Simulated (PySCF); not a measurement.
# C₅H₈Si: core binding energies at several levels of theory, part 3 of 4

PySCF 2.14.0. Atoms count from 0.

**7. Core-electron binding energies: HF, X2C**

What the job is given:

```
{"job": {"kind": "xps", "xc": "HF"}, "charge": 0, "multiplicity": 1}
C      3.002782    -0.593585     0.653275
C      1.804313    -0.564860     0.823948
C      0.359755    -0.516950     1.013106
C     -0.323838     0.560025     0.187473
C     -1.846870     0.472563     0.006361
Si    -0.872771     0.275281    -1.572676
H      4.066118    -0.618348     0.503980
H     -0.065177    -1.506520     0.766367
H      0.141017    -0.360700     2.085944
H      0.047981     1.568256     0.409907
H     -2.330715    -0.418248     0.425119
H     -2.425391     1.384604     0.188460
H     -0.740648    -1.088935    -2.142066
H     -0.820867     1.391702    -2.547975
```

Method: delta-SCF UKS HF, pcX-2 on the ionised atom, pcseg-1 elsewhere, spin-free X2C.

The log of the run:

```text
ground state, core basis on atom 0 (C), 159 functions
  cycle   1  E = -483.30663528  |g| = 4.26e-01
  cycle   2  E = -483.37352942  |g| = 1.62e-01
  cycle   3  E = -483.38021316  |g| = 8.48e-02
  cycle   4  E = -483.38232392  |g| = 1.80e-02
  cycle   5  E = -483.38240984  |g| = 3.83e-03
  cycle   6  E = -483.38241605  |g| = 1.09e-03
  cycle   7  E = -483.38241688  |g| = 4.69e-04
  E(ground) = -483.38241688 Eh
hole in C 1s of atom 0
  cycle   1  E = -472.15690209  |g| = 1.49e+00
  cycle   2  E = -472.42243896  |g| = 9.31e-01
  cycle   3  E = -472.70619488  |g| = 1.98e-01
  cycle   4  E = -472.72328280  |g| = 5.37e-02
  cycle   5  E = -472.72547071  |g| = 2.60e-02
  cycle   6  E = -472.72752090  |g| = 2.23e-02
  cycle   7  E = -472.73008331  |g| = 1.86e-02
  cycle   8  E = -472.73337450  |g| = 1.14e-02
  cycle   9  E = -472.73387225  |g| = 1.92e-03
  cycle  10  E = -472.73387603  |g| = 1.15e-03
  cycle  11  E = -472.73387879  |g| = 4.82e-04
  E(ion) = -472.73387879 Eh   <S^2> = 1.0893   hole on atom = 1.000   binding energy = 289.761 eV
ground state, core basis on atom 1 (C), 159 functions
  cycle   1  E = -483.38382515  |g| = 2.71e-02
  cycle   2  E = -483.38389537  |g| = 9.03e-03
  cycle   3  E = -483.38390952  |g| = 5.50e-03
  cycle   4  E = -483.38391664  |g| = 3.38e-04
  E(ground) = -483.38391664 Eh
hole in C 1s of atom 1
  cycle   1  E = -472.14686352  |g| = 1.50e+00
  cycle   2  E = -472.35059562  |g| = 9.99e-01
  cycle   3  E = -472.68264304  |g| = 2.31e-01
  cycle   4  E = -472.70517061  |g| = 5.32e-02
  cycle   5  E = -472.70757580  |g| = 2.90e-02
  cycle   6  E = -472.70962715  |g| = 2.73e-02
  cycle   7  E = -472.71280636  |g| = 2.56e-02
  cycle   8  E = -472.72027146  |g| = 1.81e-02
  cycle   9  E = -472.72211809  |g| = 1.07e-02
  cycle  10  E = -472.72193479  |g| = 9.96e-03
  cycle  11  E = -472.72244256  |g| = 9.20e-04
  cycle  12  E = -472.72244165  |g| = 7.58e-04
  cycle  13  E = -472.72244368  |g| = 2.88e-04
  E(ion) = -472.72244368 Eh   <S^2> = 1.2881   hole on atom = 1.000   binding energy = 290.113 eV
ground state, core basis on atom 2 (C), 159 functions
  cycle   1  E = -483.37946501  |g| = 2.68e-02
  cycle   2  E = -483.37954502  |g| = 4.97e-03
  cycle   3  E = -483.37955108  |g| = 2.39e-03
  cycle   4  E = -483.37955249  |g| = 4.29e-04
  E(ground) = -483.37955249 Eh
hole in C 1s of atom 2
  cycle   1  E = -472.11577560  |g| = 1.50e+00
  cycle   2  E = -472.43971452  |g| = 8.07e-01
  cycle   3  E = -472.66205477  |g| = 1.55e-01
  cycle   4  E = -472.67179392  |g| = 5.73e-02
  cycle   5  E = -472.67356479  |g| = 1.78e-02
  cycle   6  E = -472.67402287  |g| = 1.05e-02
  cycle   7  E = -472.67430006  |g| = 4.90e-03
  cycle   8  E = -472.67437441  |g| = 2.82e-03
  cycle   9  E = -472.67440115  |g| = 2.52e-03
  cycle  10  E = -472.67442668  |g| = 2.37e-03
  cycle  11  E = -472.67450108  |g| = 1.98e-03
  cycle  12  E = -472.67460584  |g| = 1.16e-03
  cycle  13  E = -472.67463806  |g| = 5.69e-04
  cycle  14  E = -472.67464091  |g| = 2.81e-04
  E(ion) = -472.67464091 Eh   <S^2> = 0.8181   hole on atom = 1.000   binding energy = 291.295 eV
ground state, core basis on atom 3 (C), 159 functions
  cycle   1  E = -483.38304918  |g| = 3.06e-02
  cycle   2  E = -483.38317070  |g| = 6.88e-03
  cycle   3  E = -483.38318041  |g| = 3.71e-03
  cycle   4  E = -483.38318389  |g| = 6.31e-04
  cycle   5  E = -483.38318403  |g| = 2.80e-04
  E(ground) = -483.38318403 Eh
hole in C 1s of atom 3
  cycle   1  E = -472.14621637  |g| = 1.51e+00
  cycle   2  E = -472.43976888  |g| = 9.12e-01
  cycle   3  E = -472.72486306  |g| = 1.25e-01
  cycle   4  E = -472.73211177  |g| = 3.15e-02
  cycle   5  E = -472.73287292  |g| = 1.94e-02
  cycle   6  E = -472.73338220  |g| = 1.10e-02
  cycle   7  E = -472.73371674  |g| = 4.60e-03
  cycle   8  E = -472.73377556  |g| = 1.87e-03
  cycle   9  E = -472.73378539  |g| = 1.07e-03
  cycle  10  E = -472.73378916  |g| = 9.02e-04
  cycle  11  E = -472.73379294  |g| = 8.10e-04
  cycle  12  E = -472.73379963  |g| = 6.74e-04
  cycle  13  E = -472.73380738  |g| = 4.95e-04
  E(ion) = -472.73380738 Eh   <S^2> = 0.7997   hole on atom = 1.000   binding energy = 289.784 eV
ground state, core basis on atom 4 (C), 159 functions
  cycle   1  E = -483.38123415  |g| = 2.74e-02
  cycle   2  E = -483.38131979  |g| = 6.11e-03
  cycle   3  E = -483.38132838  |g| = 2.96e-03
  cycle   4  E = -483.38133071  |g| = 4.68e-04
  E(ground) = -483.38133071 Eh
hole in C 1s of atom 4
  cycle   1  E = -472.15406420  |g| = 1.50e+00
  cycle   2  E = -472.48300367  |g| = 8.52e-01
  cycle   3  E = -472.72772601  |g| = 1.11e-01
  cycle   4  E = -472.73335007  |g| = 2.39e-02
  cycle   5  E = -472.73401618  |g| = 1.67e-02
  cycle   6  E = -472.73441114  |g| = 1.01e-02
  cycle   7  E = -472.73465730  |g| = 3.93e-03
  cycle   8  E = -472.73469668  |g| = 1.38e-03
  cycle   9  E = -472.73470063  |g| = 4.23e-04
  E(ion) = -472.73470063 Eh   <S^2> = 0.7938   hole on atom = 1.000   binding energy = 289.710 eV
ground state, core basis on atom 5 (Si), 170 functions
  cycle   1  E = -483.44794776  |g| = 7.27e-02
  cycle   2  E = -483.44814245  |g| = 7.93e-03
  cycle   3  E = -483.44815439  |g| = 3.17e-03
  cycle   4  E = -483.44815729  |g| = 8.42e-04
  cycle   5  E = -483.44815763  |g| = 2.16e-04
  E(ground) = -483.44815763 Eh
hole in Si 1s of atom 5
  cycle   1  E = -414.51060842  |g| = 4.32e+00
  cycle   2  E = -415.45378668  |g| = 1.03e+00
  cycle   3  E = -415.56723517  |g| = 1.05e-01
  cycle   4  E = -415.57120335  |g| = 3.08e-02
  cycle   5  E = -415.57171484  |g| = 7.60e-03
  cycle   6  E = -415.57179039  |g| = 4.40e-03
  cycle   7  E = -415.57182544  |g| = 2.68e-03
  cycle   8  E = -415.57184834  |g| = 1.91e-03
  cycle   9  E = -415.57186259  |g| = 1.15e-03
  cycle  10  E = -415.57187110  |g| = 4.90e-04
  E(ion) = -415.57187110 Eh   <S^2> = 0.7580   hole on atom = 1.000   binding energy = 1847.008 eV
hole in Si 2p of atom 5
  cycle   1  E = -479.22106627  |g| = 1.21e+00
  cycle   2  E = -479.50982021  |g| = 4.22e-01
  cycle   3  E = -479.54783161  |g| = 3.78e-02
  cycle   4  E = -479.54876479  |g| = 1.74e-02
  cycle   5  E = -479.54900646  |g| = 6.83e-03
  cycle   6  E = -479.54908954  |g| = 4.02e-03
  cycle   7  E = -479.54912673  |g| = 2.02e-03
  cycle   8  E = -479.54914090  |g| = 1.10e-03
  cycle   9  E = -479.54914529  |g| = 7.08e-04
  cycle  10  E = -479.54914726  |g| = 4.56e-04
  E(ion) = -479.54914726 Eh   <S^2> = 0.7611   hole on atom = 1.002   binding energy = 106.097 eV
  2p3/2 = 105.910 eV   2p1/2 = 106.504 eV
```

Run time: 42 s. Hardware: 1 thread of Arm Neoverse V1, shared host; peak memory 0.58 GiB.

The holes in one table. −ε is the ground-state orbital energy:

| hole | stands for | environment | ΔSCF (eV; 2p as the shell's mean) | −ε (eV) | ⟨S²⟩ |
| --- | --- | --- | --- | --- | --- |
| C1s on C0 | C0 | terminal alkyne carbon | 289.76 (doubtful) | 305.5 | 1.089 |
| C1s on C1 | C1 | alkyne carbon | 290.11 (doubtful) | 305.8 | 1.288 |
| C1s on C2 | C2 | propargylic sp3 CH2 | 291.30 | 306.5 | 0.818 |
| C1s on C3 | C3 | three-membered-ring carbon | 289.78 | 305.8 | 0.800 |
| C1s on C4 | C4 | three-membered-ring carbon | 289.71 | 305.5 | 0.794 |
| Si1s on Si5 | Si5 | silicon bonded to 2 C, 2 H, in a 3-membered ring | 1847.01 | 1875.9 | 0.758 |
| Si2p on Si5 | Si5 | silicon bonded to 2 C, 2 H, in a 3-membered ring | 106.11 | 115.0 | 0.761 |

Doubtful: the ion did not converge, its hole moved, or its ⟨S²⟩ is well above 0.75.

With the spin-orbit splitting: Si5 2p3/2 105.91, 2p1/2 106.50 eV. The table gives each 2p level as the mean over the whole 2p shell (two parts 2p3/2, one part 2p1/2), which differs a little from the single hole in the log.

**8. X-ray photoelectron lines: SCAN, X2C**

The job, as its differences from that of step 7:

```diff
@@ -1,2 +1,2 @@
-{"job": {"kind": "xps", "xc": "HF"}, "charge": 0, "multiplicity": 1}
+{"job": {"kind": "xps", "basis": "pcX-1"}, "charge": 0, "multiplicity": 1}
 C      3.002782    -0.593585     0.653275
```

Method: delta-SCF UKS SCAN, pcX-1 on the ionised atom, pcseg-1 elsewhere, spin-free X2C.

The log of the run:

```text
ground state, core basis on atom 0 (C), 138 functions
  cycle   1  E = -485.09661817  |g| = 5.49e-01
  cycle   2  E = -484.97442525  |g| = 8.16e-01
  cycle   3  E = -485.17285186  |g| = 1.76e-01
  cycle   4  E = -485.18098499  |g| = 7.82e-02
  cycle   5  E = -485.18212660  |g| = 4.11e-02
  cycle   6  E = -485.18257259  |g| = 5.43e-03
  cycle   7  E = -485.18257919  |g| = 1.50e-03
  cycle   8  E = -485.18258170  |g| = 7.91e-04
  cycle   9  E = -485.18258031  |g| = 1.59e-04
  E(ground) = -485.22399885 Eh
hole in C 1s of atom 0
  cycle   1  E = -473.95262749  |g| = 1.50e+00
  cycle   2  E = -470.05521486  |g| = 2.58e+00
  cycle   3  E = -473.96880419  |g| = 9.64e-01
  cycle   4  E = -474.31734552  |g| = 6.41e-01
  cycle   5  E = -474.47699933  |g| = 3.10e-01
  cycle   6  E = -474.51676131  |g| = 9.91e-02
  cycle   7  E = -474.52268572  |g| = 2.92e-02
  cycle   8  E = -474.52331793  |g| = 1.06e-02
  cycle   9  E = -474.52350413  |g| = 6.72e-03
  cycle  10  E = -474.52361221  |g| = 4.83e-03
  cycle  11  E = -474.52365587  |g| = 2.95e-03
  cycle  12  E = -474.52366601  |g| = 7.14e-04
  cycle  13  E = -474.52366596  |g| = 3.21e-04
  E(ion) = -474.56403048 Eh   <S^2> = 0.8261   hole on atom = 1.000   binding energy = 290.073 eV
ground state, core basis on atom 1 (C), 138 functions
  cycle   1  E = -485.18056149  |g| = 6.57e-02
  cycle   2  E = -485.17298320  |g| = 1.82e-01
  cycle   3  E = -485.18157847  |g| = 8.84e-03
  cycle   4  E = -485.18159316  |g| = 5.43e-03
  cycle   5  E = -485.18159977  |g| = 1.31e-03
  cycle   6  E = -485.18160019  |g| = 3.68e-04
  E(ground) = -485.22318324 Eh
hole in C 1s of atom 1
  cycle   1  E = -473.93941127  |g| = 1.51e+00
  cycle   2  E = -471.53584618  |g| = 2.31e+00
  cycle   3  E = -474.19366287  |g| = 6.86e-01
  cycle   4  E = -474.32437458  |g| = 5.97e-01
  cycle   5  E = -474.47133659  |g| = 2.43e-01
  cycle   6  E = -474.49745817  |g| = 9.76e-02
  cycle   7  E = -474.50296702  |g| = 2.01e-02
  cycle   8  E = -474.50346752  |g| = 1.16e-02
  cycle   9  E = -474.50381301  |g| = 8.29e-03
  cycle  10  E = -474.50400660  |g| = 5.77e-03
  cycle  11  E = -474.50406982  |g| = 2.99e-03
  cycle  12  E = -474.50408642  |g| = 1.41e-03
  cycle  13  E = -474.50408807  |g| = 6.56e-04
  cycle  14  E = -474.50408834  |g| = 2.19e-04
  E(ion) = -474.54452390 Eh   <S^2> = 0.8648   hole on atom = 1.000   binding energy = 290.581 eV
ground state, core basis on atom 2 (C), 138 functions
  cycle   1  E = -485.18006234  |g| = 4.69e-02
  cycle   2  E = -485.17818479  |g| = 9.55e-02
  cycle   3  E = -485.18041709  |g| = 2.44e-02
  cycle   4  E = -485.18056722  |g| = 4.13e-03
  cycle   5  E = -485.18056923  |g| = 1.72e-03
  cycle   6  E = -485.18057175  |g| = 3.22e-04
  E(ground) = -485.22131331 Eh
hole in C 1s of atom 2
  cycle   1  E = -473.90429311  |g| = 1.51e+00
  cycle   2  E = -472.89696627  |g| = 1.98e+00
  cycle   3  E = -474.21803135  |g| = 6.93e-01
  cycle   4  E = -474.31967844  |g| = 5.23e-01
  cycle   5  E = -474.46533056  |g| = 8.78e-02
  cycle   6  E = -474.46857162  |g| = 3.54e-02
  cycle   7  E = -474.46919080  |g| = 9.05e-03
  cycle   8  E = -474.46924228  |g| = 4.64e-03
  cycle   9  E = -474.46926774  |g| = 2.23e-03
  cycle  10  E = -474.46928030  |g| = 1.92e-03
  cycle  11  E = -474.46928623  |g| = 1.22e-03
  cycle  12  E = -474.46929301  |g| = 7.38e-04
  cycle  13  E = -474.46929784  |g| = 4.16e-04
  E(ion) = -474.50970379 Eh   <S^2> = 0.7720   hole on atom = 1.000   binding energy = 291.478 eV
ground state, core basis on atom 3 (C), 138 functions
  cycle   1  E = -485.18002088  |g| = 4.24e-02
  cycle   2  E = -485.17967168  |g| = 5.47e-02
  cycle   3  E = -485.18037394  |g| = 1.04e-02
  cycle   4  E = -485.18039290  |g| = 7.46e-03
  cycle   5  E = -485.18040404  |g| = 3.10e-03
  cycle   6  E = -485.18040714  |g| = 3.99e-04
  E(ground) = -485.22119055 Eh
hole in C 1s of atom 3
  cycle   1  E = -473.92643235  |g| = 1.52e+00
  cycle   2  E = -472.75160370  |g| = 2.10e+00
  cycle   3  E = -474.38773340  |g| = 5.09e-01
  cycle   4  E = -474.34950919  |g| = 5.43e-01
  cycle   5  E = -474.51098232  |g| = 1.09e-01
  cycle   6  E = -474.51676815  |g| = 2.52e-02
  cycle   7  E = -474.51710689  |g| = 5.75e-03
  cycle   8  E = -474.51713225  |g| = 2.94e-03
  cycle   9  E = -474.51714086  |g| = 1.74e-03
  cycle  10  E = -474.51714377  |g| = 8.96e-04
  cycle  11  E = -474.51714528  |g| = 6.22e-04
  cycle  12  E = -474.51714558  |g| = 3.54e-04
  E(ion) = -474.55715481 Eh   <S^2> = 0.7744   hole on atom = 1.000   binding energy = 290.183 eV
ground state, core basis on atom 4 (C), 138 functions
  cycle   1  E = -485.17907840  |g| = 4.27e-02
  cycle   2  E = -485.17849863  |g| = 6.24e-02
  cycle   3  E = -485.17945639  |g| = 1.05e-02
  cycle   4  E = -485.17946014  |g| = 9.86e-03
  cycle   5  E = -485.17948509  |g| = 1.25e-03
  cycle   6  E = -485.17948478  |g| = 2.21e-04
  E(ground) = -485.22058704 Eh
hole in C 1s of atom 4
  cycle   1  E = -473.93654521  |g| = 1.51e+00
  cycle   2  E = -472.83519188  |g| = 2.03e+00
  cycle   3  E = -474.43678984  |g| = 4.04e-01
  cycle   4  E = -474.46578712  |g| = 3.04e-01
  cycle   5  E = -474.50408812  |g| = 1.77e-01
  cycle   6  E = -474.51999327  |g| = 3.98e-02
  cycle   7  E = -474.52073878  |g| = 1.05e-02
  cycle   8  E = -474.52079943  |g| = 3.36e-03
  cycle   9  E = -474.52080988  |g| = 1.23e-03
  cycle  10  E = -474.52081029  |g| = 4.31e-04
  E(ion) = -474.56075556 Eh   <S^2> = 0.7702   hole on atom = 1.000   binding energy = 290.069 eV
ground state, core basis on atom 5 (Si), 150 functions
  cycle   1  E = -485.27755375  |g| = 1.83e-01
  cycle   2  E = -485.27692812  |g| = 6.29e-02
  cycle   3  E = -485.27602440  |g| = 8.05e-02
  cycle   4  E = -485.27794132  |g| = 1.57e-02
  cycle   5  E = -485.27797334  |g| = 1.04e-02
  cycle   6  E = -485.27800224  |g| = 1.35e-03
  cycle   7  E = -485.27800180  |g| = 1.74e-04
  E(ground) = -485.27708107 Eh
hole in Si 1s of atom 5
  cycle   1  E = -416.35614441  |g| = 4.35e+00
  cycle   2  E = -414.50256260  |g| = 2.68e+00
  cycle   3  E = -403.12839861  |g| = 3.44e+00
  cycle   4  E = -417.27593367  |g| = 4.62e-01
  cycle   5  E = -417.20778803  |g| = 5.81e-01
  cycle   6  E = -417.40494679  |g| = 1.71e-01
  cycle   7  E = -417.41589938  |g| = 9.21e-02
  cycle   8  E = -417.42020747  |g| = 2.69e-02
  cycle   9  E = -417.42061332  |g| = 6.38e-03
  cycle  10  E = -417.42063177  |g| = 2.99e-03
  cycle  11  E = -417.42063683  |g| = 7.75e-04
  cycle  12  E = -417.42063657  |g| = 2.13e-04
  E(ion) = -417.42806674 Eh   <S^2> = 0.7528   hole on atom = 1.000   binding energy = 1846.266 eV
hole in Si 2p of atom 5
  cycle   1  E = -481.01048553  |g| = 1.23e+00
  cycle   2  E = -479.98584084  |g| = 1.49e+00
  cycle   3  E = -481.15062179  |g| = 5.18e-01
  cycle   4  E = -481.32517319  |g| = 1.48e-01
  cycle   5  E = -481.30567098  |g| = 2.38e-01
  cycle   6  E = -481.33683827  |g| = 3.62e-02
  cycle   7  E = -481.33742939  |g| = 1.61e-02
  cycle   8  E = -481.33758188  |g| = 4.15e-03
  cycle   9  E = -481.33759098  |g| = 1.35e-03
  cycle  10  E = -481.33759142  |g| = 6.92e-04
  cycle  11  E = -481.33759148  |g| = 1.51e-04
  E(ion) = -481.34745469 Eh   <S^2> = 0.7515   hole on atom = 1.002   binding energy = 106.931 eV
  2p3/2 = 106.691 eV   2p1/2 = 107.312 eV
```

Run time: 53 s. Hardware: 1 thread of Arm Neoverse V1, shared host; peak memory 0.58 GiB.

The holes in one table. −ε is the ground-state orbital energy:

| hole | stands for | environment | ΔSCF (eV; 2p as the shell's mean) | −ε (eV) | ⟨S²⟩ |
| --- | --- | --- | --- | --- | --- |
| C1s on C0 | C0 | terminal alkyne carbon | 290.07 | 273.2 | 0.826 |
| C1s on C1 | C1 | alkyne carbon | 290.58 (doubtful) | 273.5 | 0.865 |
| C1s on C2 | C2 | propargylic sp3 CH2 | 291.48 | 274.5 | 0.772 |
| C1s on C3 | C3 | three-membered-ring carbon | 290.18 | 273.9 | 0.774 |
| C1s on C4 | C4 | three-membered-ring carbon | 290.07 | 273.6 | 0.770 |
| Si1s on Si5 | Si5 | silicon bonded to 2 C, 2 H, in a 3-membered ring | 1846.27 | 1793.3 | 0.753 |
| Si2p on Si5 | Si5 | silicon bonded to 2 C, 2 H, in a 3-membered ring | 106.90 | 96.2 | 0.752 |

Doubtful: the ion did not converge, its hole moved, or its ⟨S²⟩ is well above 0.75.

With the spin-orbit splitting: Si5 2p3/2 106.69, 2p1/2 107.31 eV. The table gives each 2p level as the mean over the whole 2p shell (two parts 2p3/2, one part 2p1/2), which differs a little from the single hole in the log.

[end of part 3 of 4]
